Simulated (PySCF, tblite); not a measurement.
# C5H9AsBN: geometry, infrared bands and NMR shifts

What infrared bands and NMR shifts should C5H9AsBN (`CC#C[B@H-]([AsH2])[N+]#CC`) show?

The runs use tblite 0.8.0 and PySCF 2.14.0, with density-fitted response routines of our own; the level of theory stands in each step. All values are computed, except where a source is named. Atoms count from 0, in the outputs and in this text.

## Step 1: The starting structure

17 atoms, charge 0, multiplicity 1; geometry from: force field or distance geometry start.

Bonds of the start (Å): C0–C1 1.44, C1–C2 1.24, C2–B3 1.52, B3–As4 2.02, B3–N5 1.49, N5–C6 1.16, C6–C7 1.49, C0–H8 1.10, C0–H9 1.13, C0–H10 1.12, B3–H11 1.21, As4–H12 1.54, As4–H13 1.54, C7–H14 1.10, C7–H15 1.08, C7–H16 1.10.

## Step 2: Geometry optimisation with GFN2-xTB

Job settings and geometry (Å):

```
{"job": {"kind": "relax", "xc": "GFN2-xTB", "basis": "xTB"}, "charge": 0, "multiplicity": 1}
C     -3.467700    -1.204900    -0.047400
C     -2.293900    -0.434200     0.277500
C     -1.268500     0.188900     0.570400
B     -0.024600     0.996700     0.909800
As    -0.047600     2.696100    -0.184700
N      1.182200     0.157100     0.678000
C      2.143900    -0.472800     0.499100
C      3.375700    -1.275700     0.287200
H     -3.241300    -2.274700     0.069400
H     -4.295100    -0.917100     0.665400
H     -3.831100    -0.989400    -1.082500
H     -0.091700     1.236500     2.091200
H      0.885700     2.692600    -1.403600
H     -0.067900     3.999600     0.627600
H      3.421600    -2.129500     0.986200
H      3.339400    -1.592200    -0.745800
H      4.273800    -0.664800     0.441800
```

Command:

```sh
$ OMP_NUM_THREADS=1 python probes_run.py task.json out
```

The driver reads the jobs from task.json and runs them one after another.

Standard output:

```text
step      E/eV     max force
  0    -589.49036    4.015
  1    -589.47701   11.000
  2    -590.05912    2.364
  3    -590.30111    2.429
  4    -590.29426    5.586
  5    -590.56431    1.495
  6    -590.62325    0.900
  7    -590.72347    1.646
  8    -590.76868    1.519
  9    -590.80138    0.499
 10    -590.81583    0.361
 11    -590.83103    0.692
 12    -590.84479    0.739
 13    -590.85860    0.385
 14    -590.86883    0.334
 15    -590.87833    0.468
 16    -590.88929    0.618
 17    -590.90174    0.467
 18    -590.91143    0.209
 19    -590.91746    0.182
 20    -590.92128    0.251
 21    -590.92462    0.175
 22    -590.92777    0.149
 23    -590.93052    0.148
 24    -590.93304    0.209
 25    -590.93585    0.170
 26    -590.93926    0.174
 27    -590.94328    0.165
 28    -590.94736    0.245
 29    -590.95061    0.189
 30    -590.95289    0.130
 31    -590.95513    0.139
 32    -590.95815    0.261
 33    -590.96192    0.313
 34    -590.96553    0.212
 35    -590.96808    0.136
 36    -590.96989    0.153
 37    -590.97197    0.189
 38    -590.97499    0.218
 39    -590.97858    0.165
 40    -590.98201    0.150
 41    -590.98518    0.158
 42    -590.98838    0.167
 43    -590.99186    0.188
 44    -590.99529    0.165
 45    -590.99781    0.105
 46    -590.99929    0.091
 47    -591.00015    0.069
 48    -591.00082    0.072
 49    -591.00151    0.066
 50    -591.00221    0.068
 51    -591.00284    0.066
 52    -591.00346    0.058
 53    -591.00407    0.050
 54    -591.00476    0.066
 55    -591.00569    0.084
 56    -591.00697    0.093
 57    -591.00856    0.108
 58    -591.01014    0.113
 59    -591.01151    0.096
 60    -591.01274    0.093
 61    -591.01423    0.106
 62    -591.01616    0.138
 63    -591.01862    0.152
 64    -591.02116    0.160
 65    -591.02415    0.196
 66    -591.02749    0.181
 67    -591.03341    0.215
 68    -591.03990    0.165
 69    -591.04395    0.140
 70    -591.04373    0.255
 71    -591.04693    0.087
 72    -591.04803    0.072
 73    -591.05181    0.131
 74    -591.05383    0.129
 75    -591.05600    0.113
 76    -591.05775    0.093
 77    -591.05990    0.121
 78    -591.06216    0.170
 79    -591.06379    0.150
 80    -591.06467    0.096
 81    -591.06541    0.082
 82    -591.06633    0.091
 83    -591.06744    0.095
 84    -591.06840    0.109
 85    -591.06907    0.083
 86    -591.06955    0.062
 87    -591.07008    0.056
 88    -591.07095    0.097
 89    -591.07170    0.101
 90    -591.07234    0.061
 91    -591.07277    0.055
 92    -591.07321    0.050
 93    -591.07364    0.067
 94    -591.07398    0.046
 95    -591.07419    0.034
 96    -591.07432    0.027
 97    -591.07442    0.032
 98    -591.07453    0.027
 99    -591.07468    0.032
100    -591.07483    0.032
101    -591.07494    0.026
102    -591.07503    0.021
103    -591.07510    0.019
104    -591.07518    0.019
105    -591.07523    0.029
106    -591.07526    0.055
107    -591.07531    0.026
108    -591.07539    0.040
109    -591.07555    0.099
110    -591.07580    0.091
111    -591.07611    0.055
112    -591.07622    0.021
113    -591.07628    0.020
114    -591.07633    0.029
115    -591.07640    0.023
116    -591.07645    0.016
117    -591.07649    0.019
118    -591.07654    0.025
119    -591.07662    0.031
120    -591.07673    0.029
121    -591.07682    0.018
122    -591.07687    0.011
123    -591.07689    0.012
124    -591.07691    0.011
125    -591.07692    0.007
```

Relaxation path: (not every step is listed) (the energy doesn't fall at every step)

```csv
step,energy from step 0 (eV),largest force (eV/Å)
0,0.0000,4.0151
1,0.0134,10.9997
2,-0.5688,2.3645
3,-0.8107,2.4293
4,-0.8039,5.5859
5,-1.0739,1.4950
6,-1.1329,0.8995
7,-1.2331,1.6462
8,-1.2783,1.5188
19,-1.4271,0.1816
30,-1.4625,0.1299
41,-1.4948,0.1584
52,-1.5131,0.0578
63,-1.5283,0.1524
74,-1.5635,0.1290
85,-1.5787,0.0829
96,-1.5840,0.0271
107,-1.5849,0.0262
118,-1.5862,0.0247
120,-1.5864,0.0287
121,-1.5865,0.0178
122,-1.5865,0.0106
123,-1.5865,0.0122
124,-1.5865,0.0106
125,-1.5866,0.0071
```

Close pairs (by a distance rule), those that changed most:

```csv
bond,before (Å),after (Å),change (Å)
B3–As4,2.021,2.121,+0.100
C6–C7,1.486,1.431,-0.055
C0–H9,1.129,1.090,-0.039
B3–N5,1.488,1.453,-0.035
C1–C2,1.235,1.203,-0.032
C0–H10,1.118,1.091,-0.027
C2–B3,1.522,1.548,+0.027
As4–H12,1.535,1.516,-0.019
```

The final coordinates are the input of the step that follows.

## Step 3: Infrared spectrum with GFN2-xTB

Job settings and geometry (Å):

```
{"job": {"kind": "ir", "xc": "GFN2-xTB", "basis": "xTB"}, "charge": 0, "multiplicity": 1}
C     -3.414363    -1.282709    -0.125193
C     -2.298116    -0.463675     0.310730
C     -1.378210     0.218726     0.680175
B     -0.185665     1.089166     1.147032
As     0.023768     2.788766    -0.104455
N      1.037169     0.338513     0.916663
C      1.979967    -0.268885     0.636748
C      3.165090    -0.968943     0.245797
H     -3.155972    -2.340198    -0.050051
H     -4.287537    -1.090779     0.499214
H     -3.667927    -1.056100    -1.161746
H     -0.227980     1.437926     2.286555
H      0.506555     2.018543    -1.317690
H      1.479755     3.034761     0.257711
H      3.314360    -1.850666     0.871281
H      3.072379    -1.281320    -0.795110
H      4.029729    -0.311097     0.341893
```

Standard output:

```text
mode    cm-1     km/mol
  1     -26.6      0.13
  2     -22.6      0.34
  3      41.0      3.30
  4      69.8      0.85
  5      75.1      3.70
  6     135.4      0.34
  7     171.7      1.20
  8     209.1      0.23
  9     221.3      6.35
 10     278.0      3.76
 11     305.7      5.46
 12     323.9      1.10
 13     331.0      0.54
 14     414.1      4.63
 15     466.0     10.80
 16     631.5     18.76
 17     651.3     14.73
 18     739.8      2.63
 19     777.6      7.70
 20     895.2     24.21
 21     979.2     48.76
 22     995.3      2.65
 23    1007.1      8.47
 24    1023.2    172.32
 25    1024.9     14.62
 26    1027.7     18.00
 27    1090.1    179.47
 28    1143.2      5.61
 29    1371.2     19.55
 30    1390.5      0.78
 31    1416.4     11.70
 32    1422.4     13.97
 33    1467.4      2.92
 34    1468.7      3.36
 35    1793.1    954.70
 36    1821.5    757.37
 37    2336.3    177.83
 38    2348.5     77.23
 39    2416.5    190.45
 40    2981.7     38.75
 41    2984.7     13.46
 42    2986.4     37.05
 43    2997.5     58.44
 44    2997.6      1.07
 45    3002.0      4.04
```

The strongest bands and the atoms that carry them (share of the mass-weighted mode):

| cm⁻¹ | km/mol | atoms |
| --- | --- | --- |
| 1023 | 172.3 | H12 44 %, H13 44 % |
| 1090 | 179.5 | N5 31 %, C7 22 %, C6 16 %, B3 11 % |
| 1793 | 954.7 | H13 97 % |
| 1822 | 757.4 | H12 97 % |
| 2336 | 177.8 | C6 47 %, N5 31 %, C1 11 % |
| 2348 | 77.2 | C1 41 %, C2 36 %, C6 12 % |
| 2416 | 190.4 | H11 92 % |
| 2998 | 58.4 | H9 61 %, H10 20 %, H8 14 % |

## Step 4: Shielding tensors: PBE0/pcSseg-1

Same as in step 3 but for these lines:

```diff
@@ -1,2 +1,2 @@
-{"job": {"kind": "ir", "xc": "GFN2-xTB", "basis": "xTB"}, "charge": 0, "multiplicity": 1}
+{"job": {"kind": "nmr", "xc": "PBE0", "basis": "pcSseg-1"}, "charge": 0, "multiplicity": 1}
 C     -3.414363    -1.282709    -0.125193
```

With the program's defaults for keys left out, this is: GIAO PBE0/pcSseg-1 NMR shielding, non-relativistic, gas phase.

Standard output:

```text
coarse grid: 65784 points
cycle   1  E = -2510.3691823960  dE =  2.104e-01  |g| = 8.512e-01  |ddm| = 4.109e+00
cycle   2  E = -2510.1520639334  dE =  2.171e-01  |g| = 1.183e+00  |ddm| = 1.720e+00
cycle   3  E = -2510.4275133645  dE = -2.754e-01  |g| = 4.878e-01  |ddm| = 1.233e+00
cycle   4  E = -2510.4767778913  dE = -4.926e-02  |g| = 9.292e-02  |ddm| = 3.454e-01
cycle   5  E = -2510.4784589804  dE = -1.681e-03  |g| = 3.183e-02  |ddm| = 1.206e-01
cycle   6  E = -2510.4786826346  dE = -2.237e-04  |g| = 1.315e-02  |ddm| = 3.464e-02
cycle   7  E = -2510.4787211465  dE = -3.851e-05  |g| = 3.657e-03  |ddm| = 1.204e-02
cycle   8  E = -2510.4787237890  dE = -2.643e-06  |g| = 8.444e-04  |ddm| = 3.446e-03
final grid: 139664 points
cycle   9  E = -2510.4787116320  dE =  1.972e-07  |g| = 1.412e-03  |ddm| = 3.615e-03
cycle  10  E = -2510.4787103610  dE =  1.271e-06  |g| = 2.762e-03  |ddm| = 4.214e-03
cycle  11  E = -2510.4787120298  dE = -1.669e-06  |g| = 5.514e-04  |ddm| = 2.439e-03
cycle  12  E = -2510.4787120949  dE = -6.505e-08  |g| = 3.557e-05  |ddm| = 4.519e-04
cycle  13  E = -2510.4787120952  dE = -3.133e-10  |g| = 1.733e-05  |ddm| = 5.744e-05
converged SCF energy = -2510.4787120952

GIAO shielding tensors (ppm)
atom      isotropic    diamagn.    paramagn.     s11        s22        s33       span
  0 C      180.549     251.736     -71.187    172.598    173.325    195.724     23.126
  1 C       84.841     275.931    -191.090      1.033      4.765    248.726    247.693
  2 C       95.057     259.508    -164.451      3.442      5.180    276.549    273.107
  3 B      138.113     188.694     -50.580    129.949    136.285    148.106     18.158
  4 As    1676.118    2877.568   -1201.449   1516.190   1566.291   1945.874    429.684
  5 N       36.596     333.466    -296.869   -137.429    -99.398    346.616    484.045
  6 C       58.273     273.521    -215.247    -21.397     -0.676    196.893    218.290
  7 C      183.483     249.256     -65.773    173.943    176.459    200.047     26.105
  8 H       29.804      30.687      -0.883     24.619     28.315     36.478     11.859
  9 H       29.667      25.789       3.878     24.507     27.899     36.594     12.087
 10 H       29.717      30.071      -0.354     24.394     28.471     36.286     11.892
 11 H       29.119      29.184      -0.065     26.857     27.952     32.549      5.693
 12 H       29.695      32.174      -2.479     24.430     25.829     38.826     14.396
 13 H       29.506      30.429      -0.923     23.589     25.152     39.778     16.188
 14 H       29.199      26.657       2.542     24.079     26.774     36.743     12.664
 15 H       29.058      29.847      -0.790     24.152     27.581     35.441     11.289
 16 H       29.166      25.489       3.676     24.201     27.328     35.969     11.768
```

Run time: 72 s. Hardware: 1 thread of Arm Neoverse N1, shared host; peak memory 0.85 GiB.

The references, computed at this level on geometries of the same kind, shield at (ppm): 1H TMS 31.72, 13C TMS 186.9, 15N NH3 267.7, 11B BF3·OEt2 100.1, 75As AsH3 1989. Their shielding less the atom's gives the shift. The references are single molecules in the gas phase, so shifts against H2O, NH3, PH3, H3PO4 or CFCl3 are not on the usual liquid scales and can be off by tens of ppm. Shifts against hydride references such as AlH4− lie on their own scale. Atoms listed in one row are averaged.

```csv
atoms,environment,σ (ppm),δ (ppm)
C6,nitrilium-type carbon,58.3,128.7
C1,alkyne carbon,84.8,102.1
C2,alkyne carbon,95.1,91.9
C0,propargylic methyl carbon,180.5,6.4
C7,methyl carbon α to a nitrile,183.5,3.4
H11,"hydrogen on a boron bonded to C, As, N",29.12,2.60
"H14, H15, H16",hydrogen on a methyl carbon α to a nitrile,29.14,2.58
"H12, H13",hydrogen on an arsenic bonded to B,29.60,2.12
"H8, H9, H10",hydrogen on a propargylic methyl carbon,29.73,1.99
B3,"boron bonded to C, As, N, H",138.1,-38.0
As4,"arsenic bonded to B, 2 H",1676,313
N5,donor nitrogen of a Lewis adduct,36.6,231.1
```

Charges from the same density, by scheme (e):

| atoms | Mulliken | IAO | Hirshfeld | ESP fit |
| --- | --- | --- | --- | --- |
| C0 | -0.17 | -0.43 | -0.10 | -0.59 |
| C1 | -0.34 | -0.07 | -0.07 | 0.34 |
| C2 | -0.16 | -0.16 | -0.16 | -0.74 |
| B3 | 0.18 | -0.25 | -0.03 | 0.81 |
| As4 | -0.20 | 0.10 | 0.03 | -0.32 |
| N5 | -0.28 | 0.03 | -0.01 | -0.50 |
| C6 | 0.20 | 0.23 | 0.18 | 0.56 |
| C7 | -0.18 | -0.45 | -0.06 | -0.60 |

Mayer bond orders: C0–C1 1.18, C1–C2 2.64, C2–B3 0.97, B3–As4 0.81, B3–N5 0.76, N5–C6 2.57, C6–C7 1.06.

## Step 5: Outcome

```
                                                              quantity                             value
                             strongest single infrared mode (GFN2-xTB)             1793 cm⁻¹, 955 km/mol
                                          zero-point energy (GFN2-xTB)                     74.7 kcal/mol
                                13C shifts against TMS (PBE0/pcSseg-1)  128.7, 102.1, 91.9, 6.4, 3.4 ppm
1H shifts against TMS (PBE0/pcSseg-1, means over atoms taken as alike)        2.60, 2.58, 2.12, 1.99 ppm
                           11B shifts against BF3·OEt2 (PBE0/pcSseg-1)                         -38.0 ppm
                              75As shifts against AsH3 (PBE0/pcSseg-1)                           313 ppm
                                15N shifts against NH3 (PBE0/pcSseg-1)                         231.1 ppm
```

**Reading.** Relaxing lowered the energy by 1.587 eV in 125 steps; the close pair that moved most is B3–As4, from 2.021 to 2.121 Å. The lowest mode is imaginary (27i cm⁻¹), so the xTB geometry is not a minimum. The strongest single mode, at 1793 cm⁻¹, moves mainly H13. Unscaled tight-binding wavenumbers are off by several per cent, some by more. Its intensities can rank the bands wrongly. At PBE0/pcSseg-1: The largest span, 484 ppm, is at N5, where the paramagnetic term is -297 ppm. Spin-orbit coupling is left out, which matters for shieldings and couplings at and beside the heavy atoms.
